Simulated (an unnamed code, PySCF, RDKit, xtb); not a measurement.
# C3H7FMg: ranking a sample of isomers, part 2 of 2

A sample of isomers of C3H7FMg is drawn. Aim: find which of them has the lowest free energy at 298.15 K, then its properties. The sample is small against all isomers, and the most stable one of this formula need not be in it. One structure proposed beforehand is put among the starts (marked given), to see whether the search confirms or beats it.

xtb, the unnamed code and PySCF; isolated molecules. The steps go on from the part before.

## Step 13: Density, orbitals and dipole (PBE0/def2-TZVPD)

File input.yaml:

```yaml
crystal:
  periodic: [false, false, false]
  atoms:
    - symbol: C
      position_ang: [-1.038973, -0.691918, 0.456059]
    - symbol: C
      position_ang: [0.160809, 0.246336, 0.323102]
    - symbol: C
      position_ang: [1.334105, -0.450911, -0.365882]
    - symbol: F
      position_ang: [-0.769788, 3.605046, -1.379179]
    - symbol: Mg
      position_ang: [-0.347160, 2.070826, -0.608533]
    - symbol: H
      position_ang: [-1.872027, -0.243359, 1.022688]
    - symbol: H
      position_ang: [-0.766000, -1.629442, 0.979663]
    - symbol: H
      position_ang: [-1.442597, -0.995330, -0.525898]
    - symbol: H
      position_ang: [0.486094, 0.525552, 1.344125]
    - symbol: H
      position_ang: [2.241771, 0.174447, -0.402221]
    - symbol: H
      position_ang: [1.097353, -0.737416, -1.405629]
    - symbol: H
      position_ang: [1.613471, -1.387765, 0.155544]
basis:
  gaussian:
    orbitals: def2-TZVPD
output:
  forces: true
  orbitals: {seedname: orbitals}
hamiltonian:
  xc: {name: PBE0}
```

On the command line:

```console
$ dft run input.yaml --threads 2 --pin off --max-ram 5220MiB --events-out events.jsonl --progress --plain --runs-dir runs
```

Output, shortened:

```text
Warning: RAYON_NUM_THREADS=2 ignored (pool sized by the plan → 2); use --threads N
Functional definition: PBE0
  name "PBE0"
[...]
1384 factors; their error is unknown
[...]
mean field -11380.98337650 eV, -418.2434247786 hartree, gradient 2.5e-5 eV, S^2 0.000000; 0 other end points of the search recorded, 0 dependent functions left out
[...]
reference -11380.98342634 eV, -418.2434266103 hartree; 23, 23 occupied and 226, 226 virtual orbitals, 1384 factors
[...]
Atom 7 at    -1.442597    -0.995330    -0.525898 Å, force     0.106687     0.083047     0.239004 eV/Å
Atom 8 at     0.486094     0.525552     1.344125 Å, force    -0.076901    -0.082396    -0.246172 eV/Å
Atom 9 at     2.241771     0.174447    -0.402221 Å, force    -0.230720    -0.146742     0.011934 eV/Å
Atom 10 at     1.097353    -0.737416    -1.405629 Å, force     0.049548     0.077261     0.258795 eV/Å
Atom 11 at     1.613471    -1.387765     0.155544 Å, force    -0.071135     0.204749    -0.107562 eV/Å
Dipole moment:     0.114189    -0.372356     0.220689 e Å
```

Run time: 9 s. Hardware: 2 threads of Arm Neoverse V1, shared host; peak memory 0.71 GiB.

## Step 14: Frequencies after a tight-binding relaxation (GFN2-xTB)

File start.xyz:

```xyz
12
c378
C     -1.038973    -0.691918     0.456059
C      0.160809     0.246336     0.323102
C      1.334105    -0.450911    -0.365882
F     -0.769788     3.605046    -1.379179
Mg    -0.347160     2.070826    -0.608533
H     -1.872027    -0.243359     1.022688
H     -0.766000    -1.629442     0.979663
H     -1.442597    -0.995330    -0.525898
H      0.486094     0.525552     1.344125
H      2.241771     0.174447    -0.402221
H      1.097353    -0.737416    -1.405629
H      1.613471    -1.387765     0.155544
```

On the command line:

```console
$ xtb start.xyz --gfn 2 --ohess tight
```

Output, shortened:

```text
[...]
         ::                     SUMMARY                     ::
         :::::::::::::::::::::::::::::::::::::::::::::::::::::
         :: total energy             -15.317125147477 Eh    ::
         :: gradient norm              0.000051150397 Eh/a0 ::
         :: HOMO-LUMO gap              2.567920699507 eV    ::
         ::.................................................::
         :: SCC energy               -15.472632620363 Eh    ::
         :: -> isotropic ES            0.081565791792 Eh    ::
         :: -> anisotropic ES          0.004955885064 Eh    ::
         :: -> anisotropic XC          0.005360622254 Eh    ::
         :: -> dispersion             -0.005821617356 Eh    ::
         :: repulsion energy           0.155507472886 Eh    ::
         :: add. restraining           0.000000000000 Eh    ::
         :: total charge               0.000000000000 e     ::
         :::::::::::::::::::::::::::::::::::::::::::::::::::::
[...]
          | TOTAL ENERGY              -15.317125147466 Eh   |
          | TOTAL ENTHALPY            -15.216398050625 Eh   |
          | TOTAL FREE ENERGY         -15.256420054363 Eh   |
          | GRADIENT NORM               0.000050978916 Eh/α |
[...]
```

## Step 15: Electronic excitations (TD-CAM-B3LYP/def2-SVPD)

An in-house driver calls PySCF's response routines at TD-CAM-B3LYP/def2-SVPD; it has no typed input.

Output:

```text
coarse grid: 10312 points
cycle   1  E = -418.0378252164  dE =  1.065e-01  |g| = 6.982e-01  |ddm| = 4.326e+00
cycle   2  E = -417.9226143159  dE =  1.152e-01  |g| = 1.145e+00  |ddm| = 1.510e+00
cycle   3  E = -418.1394846940  dE = -2.169e-01  |g| = 6.240e-02  |ddm| = 7.677e-01
cycle   4  E = -418.1403590390  dE = -8.743e-04  |g| = 4.100e-02  |ddm| = 1.699e-01
cycle   5  E = -418.1408157943  dE = -4.568e-04  |g| = 5.144e-03  |ddm| = 5.971e-02
cycle   6  E = -418.1408282796  dE = -1.249e-05  |g| = 3.326e-03  |ddm| = 1.613e-02
cycle   7  E = -418.1408319555  dE = -3.676e-06  |g| = 5.228e-04  |ddm| = 6.856e-03
final grid: 94368 points
cycle   8  E = -418.1930435491  dE = -2.563e-05  |g| = 2.798e-03  |ddm| = 4.781e-02
cycle   9  E = -418.1930437571  dE = -2.081e-07  |g| = 2.844e-03  |ddm| = 8.233e-03
cycle  10  E = -418.1930457372  dE = -1.980e-06  |g| = 2.829e-04  |ddm| = 3.370e-03
cycle  11  E = -418.1930457581  dE = -2.090e-08  |g| = 2.038e-04  |ddm| = 6.060e-04
cycle  12  E = -418.1930457673  dE = -9.261e-09  |g| = 4.292e-05  |ddm| = 2.936e-04
cycle  13  E = -418.1930457680  dE = -6.482e-10  |g| = 1.981e-05  |ddm| = 9.362e-05
converged SCF energy = -418.1930457680

Static polarisability (au): isotropic 62.210, principal 52.779 60.467 73.385

Singlet excitations
state   eV       nm        f      main configurations
  1   4.8940    253.3   0.17398   H->L 0.96
  2   5.4896    225.9   0.04851   H->L+1 0.91
  3   5.5877    221.9   0.06450   H->L+2 0.91
  4   6.5712    188.7   0.11217   H->L+3 0.84
  5   7.3678    168.3   0.00571   H->L+4 0.43, H-1->L 0.26, H-3->L 0.10
  6   7.4549    166.3   0.02400   H-1->L 0.67, H->L+4 0.21
  7   7.4797    165.8   0.01539   H-4->L 0.58, H-3->L 0.20, H->L+5 0.13
  8   7.5274    164.7   0.05696   H-3->L 0.59, H-4->L 0.20, H->L+4 0.10

Triplet excitations (Tamm-Dancoff, eV): 3.8581 5.1362 5.2209
```

The roots found:

| excited state | energy (eV) | strength |
| --- | --- | --- |
| 1 | 4.894 | 0.1740 |
| 2 | 5.490 | 0.0485 |
| 3 | 5.588 | 0.0645 |
| 4 | 6.571 | 0.1122 |
| 5 | 7.368 | 0.0057 |
| 6 | 7.455 | 0.0240 |
| 7 | 7.480 | 0.0154 |
| 8 | 7.527 | 0.0570 |

## Step 16: NMR shieldings (GIAO PBE0/pcSseg-1)

An in-house driver calls PySCF's response routines at GIAO PBE0/pcSseg-1; it has no typed input.

Output:

```text
coarse grid: 10312 points
cycle   1  E = -417.9479245070  dE =  9.386e-02  |g| = 8.151e-01  |ddm| = 2.989e+00
cycle   2  E = -417.7347958560  dE =  2.131e-01  |g| = 1.398e+00  |ddm| = 1.591e+00
cycle   3  E = -418.0759779833  dE = -3.412e-01  |g| = 9.761e-02  |ddm| = 1.014e+00
cycle   4  E = -418.0774746699  dE = -1.497e-03  |g| = 5.964e-02  |ddm| = 1.325e-01
cycle   5  E = -418.0783149181  dE = -8.402e-04  |g| = 9.991e-03  |ddm| = 5.370e-02
cycle   6  E = -418.0783354546  dE = -2.054e-05  |g| = 3.651e-03  |ddm| = 9.522e-03
cycle   7  E = -418.0783385080  dE = -3.053e-06  |g| = 4.598e-04  |ddm| = 3.100e-03
final grid: 94368 points
cycle   8  E = -418.1146268611  dE = -2.195e-05  |g| = 7.128e-03  |ddm| = 1.624e-02
cycle   9  E = -418.1146168185  dE =  1.004e-05  |g| = 9.356e-03  |ddm| = 1.423e-02
cycle  10  E = -418.1146393255  dE = -2.251e-05  |g| = 7.622e-04  |ddm| = 8.573e-03
cycle  11  E = -418.1146394533  dE = -1.278e-07  |g| = 2.202e-04  |ddm| = 7.598e-04
cycle  12  E = -418.1146394643  dE = -1.100e-08  |g| = 4.679e-05  |ddm| = 1.736e-04
cycle  13  E = -418.1146394645  dE = -2.581e-10  |g| = 2.529e-05  |ddm| = 4.843e-05
converged SCF energy = -418.1146394645

GIAO shielding tensors (ppm)
atom      isotropic    diamagn.    paramagn.     s11        s22        s33       span
  0 C      158.655     243.852     -85.196    140.698    152.073    183.194     42.496
  1 C      172.139     246.147     -74.008    162.621    176.476    177.319     14.698
  2 C      158.656     243.679     -85.023    140.702    152.072    183.193     42.491
  3 F      397.087     474.944     -77.857    349.635    353.648    487.977    138.342
  4 Mg     514.013     709.930    -195.916    413.486    420.152    708.402    294.916
  5 H       29.667      28.844       0.823     25.184     27.865     35.952     10.769
  6 H       29.788      28.716       1.073     25.874     27.114     36.376     10.502
  7 H       29.966      29.145       0.822     26.011     28.440     35.449      9.438
  8 H       30.633      30.800      -0.167     26.783     29.447     35.669      8.886
  9 H       29.667      28.705       0.963     25.184     27.866     35.952     10.769
 10 H       29.966      29.024       0.943     26.011     28.440     35.449      9.438
 11 H       29.788      28.595       1.193     25.874     27.114     36.376     10.502
```

Isotropic shieldings, averaged over atoms that the bond graph makes equivalent (absolute, not shifts):

| atoms | shielding (ppm) |
| --- | --- |
| C1, C3 | 158.7 |
| C2 | 172.1 |
| F4 | 397.1 |
| Mg5 | 514.0 |
| H6, H7, H8, H10, H11, H12 | 29.81 |
| H9 | 30.63 |

## Step 17: The cation at the same geometry (PBE0/def2-TZVPD)

File input.yaml:

```yaml
crystal:
  periodic: [false, false, false]
  atoms:
    - {symbol: C, position_ang: [-1.038973, -0.691918, 0.456059]}
    - {symbol: C, position_ang: [0.160809, 0.246336, 0.323102]}
    - {symbol: C, position_ang: [1.334105, -0.450911, -0.365882]}
    - {symbol: F, position_ang: [-0.769788, 3.605046, -1.379179]}
    - {symbol: Mg, position_ang: [-0.347160, 2.070826, -0.608533]}
    - {symbol: H, position_ang: [-1.872027, -0.243359, 1.022688]}
    - {symbol: H, position_ang: [-0.766000, -1.629442, 0.979663]}
    - {symbol: H, position_ang: [-1.442597, -0.995330, -0.525898]}
    - {symbol: H, position_ang: [0.486094, 0.525552, 1.344125]}
    - {symbol: H, position_ang: [2.241771, 0.174447, -0.402221]}
    - {symbol: H, position_ang: [1.097353, -0.737416, -1.405629]}
    - {symbol: H, position_ang: [1.613471, -1.387765, 0.155544]}
basis:
  gaussian:
    orbitals: def2-TZVPD
total_charge: 1
magnetization:
  spin_polarized: true
  initial_magnetization: 1
hamiltonian:
  xc: pbe0
```

On the command line:

```console
$ dft run input.yaml --threads 2 --pin off --max-ram 5220MiB --events-out events.jsonl --progress --plain --runs-dir runs
```

Output, shortened:

```text
Warning: RAYON_NUM_THREADS=2 ignored (pool sized by the plan → 2); use --threads N
[... 2 set-up lines as earlier in the session ...]
[...]
1384 factors; their error is unknown
[...]
mean field -11372.40699185 eV, -417.9282484562 hartree, gradient 4.3e-5 eV, S^2 0.753829; 0 other end points of the search recorded, 0 dependent functions left out
reference -11372.40704054 eV, -417.9282502454 hartree; 23, 22 occupied and 226, 227 virtual orbitals, 1384 factors
Total energy: -11372.40704054 eV, -417.9282502454 hartree
```

Run time: 12 s. Hardware: 2 threads of Arm Neoverse V1, shared host; peak memory 0.82 GiB.

Difference from the parent: 8.58 eV.

## Step 18: The anion at the same geometry (PBE0/def2-TZVPD)

File input.yaml:

```yaml
crystal:
  periodic: [false, false, false]
  atoms:
    - symbol: C
      position_ang: [-1.038973, -0.691918, 0.456059]
    - symbol: C
      position_ang: [0.160809, 0.246336, 0.323102]
    - symbol: C
      position_ang: [1.334105, -0.450911, -0.365882]
    - symbol: F
      position_ang: [-0.769788, 3.605046, -1.379179]
    - symbol: Mg
      position_ang: [-0.347160, 2.070826, -0.608533]
    - symbol: H
      position_ang: [-1.872027, -0.243359, 1.022688]
    - symbol: H
      position_ang: [-0.766000, -1.629442, 0.979663]
    - symbol: H
      position_ang: [-1.442597, -0.995330, -0.525898]
    - symbol: H
      position_ang: [0.486094, 0.525552, 1.344125]
    - symbol: H
      position_ang: [2.241771, 0.174447, -0.402221]
    - symbol: H
      position_ang: [1.097353, -0.737416, -1.405629]
    - symbol: H
      position_ang: [1.613471, -1.387765, 0.155544]
basis:
  gaussian: {orbitals: def2-TZVPD}
total_charge: -1
magnetization: {spin_polarized: true, initial_magnetization: 1}
hamiltonian: {xc: pbe0}
scf: {lower_state_search: "off"}
```

On the command line:

```console
$ dft run input.yaml --threads 2 --pin off --max-ram 5220MiB --events-out events.jsonl --progress --plain --runs-dir runs
```

Output, shortened:

```text
Warning: RAYON_NUM_THREADS=2 ignored (pool sized by the plan → 2); use --threads N
[... 2 set-up lines as earlier in the session ...]
[...]
1384 factors; their error is unknown
[...]
mean field -11380.87324019 eV, -418.2393773440 hartree, gradient 3.5e-6 eV, S^2 0.751215; 0 other end points of the search recorded, 0 dependent functions left out
reference -11380.87328714 eV, -418.2393790696 hartree; 24, 23 occupied and 225, 226 virtual orbitals, 1384 factors
Total energy: -11380.87328714 eV, -418.2393790696 hartree
Checks for a lower state left out: stability, starts, cluster_reference, orbital_swaps, neighbouring_geometries, increment
```

Wall time 9.6 s (2 threads of Arm Neoverse V1, shared host); peak memory 0.77 GiB.

Parent less the species with the added electron: -0.11 eV. The extra electron isn't bound at this geometry, so the number measures the basis, not the molecule.

## Step 19: The triplet at the same geometry (PBE0/def2-TZVPD)

File input.yaml:

```yaml
basis:
  gaussian:
    orbitals: def2-TZVPD
crystal:
  periodic: [false, false, false]
  atoms:
    - {symbol: C, position_ang: [-1.038973, -0.691918, 0.456059]}
    - {symbol: C, position_ang: [0.160809, 0.246336, 0.323102]}
    - {symbol: C, position_ang: [1.334105, -0.450911, -0.365882]}
    - {symbol: F, position_ang: [-0.769788, 3.605046, -1.379179]}
    - {symbol: Mg, position_ang: [-0.347160, 2.070826, -0.608533]}
    - {symbol: H, position_ang: [-1.872027, -0.243359, 1.022688]}
    - {symbol: H, position_ang: [-0.766000, -1.629442, 0.979663]}
    - {symbol: H, position_ang: [-1.442597, -0.995330, -0.525898]}
    - {symbol: H, position_ang: [0.486094, 0.525552, 1.344125]}
    - {symbol: H, position_ang: [2.241771, 0.174447, -0.402221]}
    - {symbol: H, position_ang: [1.097353, -0.737416, -1.405629]}
    - {symbol: H, position_ang: [1.613471, -1.387765, 0.155544]}
magnetization:
  spin_polarized: true
  initial_magnetization: 2
hamiltonian:
  xc: pbe0
```

On the command line:

```console
$ dft run input.yaml --threads 2 --pin off --max-ram 5220MiB --events-out events.jsonl --progress --plain --runs-dir runs
```

Output, shortened:

```text
Warning: RAYON_NUM_THREADS=2 ignored (pool sized by the plan → 2); use --threads N
[... 2 set-up lines as earlier in the session ...]
[...]
1384 factors; their error is unknown
[...]
mean field -11377.29755107 eV, -418.1079731927 hartree, gradient 5.6e-5 eV, S^2 2.004381; 2 other end points of the search recorded, 0 dependent functions left out
reference -11377.29760165 eV, -418.1079750512 hartree; 24, 22 occupied and 225, 227 virtual orbitals, 1384 factors
Total energy: -11377.29760165 eV, -418.1079750512 hartree
```

Wall time 14 s (2 threads of Arm Neoverse V1, shared host); peak memory 0.83 GiB.

It lies 3.69 eV above the singlet.

## Step 20: Summary of results

What follows sums up all 2 parts.

| quantity | value |
| --- | --- |
| lowest structure found | C[CH](C)[Mg][F], singlet, Cs |
| next finalist | [CH3][CH][CH][F][MgH2] ‡, singlet, 66.8 kcal/mol higher in G |
| share at equilibrium, among the finalists | 100.0 % |
| funnel | 8 starts, 5 minima at GFN2-xTB, 6 screening runs, 3 relaxed, 2 ranked |
| harmonic wavenumbers, lowest and highest (PBE0-D4/def2-SVP) | 79 and 3117 cm⁻¹ |
| rotational constants, same geometry | 0.266, 0.05789, 0.04997 cm⁻¹ |
| dipole moment (PBE0/def2-TZVPD) | 2.15 D |
| HOMO energy (PBE0/def2-TZVPD) | -6.57 eV |
| LUMO energy (PBE0/def2-TZVPD) | -1.09 eV |
| HOMO–LUMO gap (PBE0/def2-TZVPD) | 5.48 eV |
| lowest excitation (TD-CAM-B3LYP/def2-SVPD) | 4.89 eV (f = 0.174) |
| lowest triplet excitation, same level, Tamm-Dancoff | 3.86 eV |
| vertical ionisation energy | 8.58 eV |
| vertical electron affinity | -0.11 eV (unbound: the value depends on the basis) |
| vertical triplet less singlet | +3.69 eV |

`C[CH](C)[Mg][F]` comes out lowest. Among the finalists first place is clear (66.8 kcal/mol); structures outside the list aren't covered. GFN2-xTB, HF/STO-3G, r2SCAN-D4/def2-SVP, PBE0-D4/def2-SVP, HF/def2-SVP and MP2/def2-SVP already put its bonding pattern lowest among the structures in one piece. A candidate that fell apart on refinement lay below the next finalist; fragments are not ranked, and their entropy would favour them further. The structure proposed beforehand is the winner. Lowest found is not proven lowest: the search is finite, and each finalist counts with one conformer. Only 1 drawn pattern was tried, so whole families of isomers are missing, and the result ranks this sample alone. Bonds to the alkali or alkaline-earth atom are largely ionic, and its place along soft bends is ill-defined.

‡ marks the bonded skeleton alone, with all bonds drawn single: no Lewis structure was assigned that passes a check against the bond lengths.
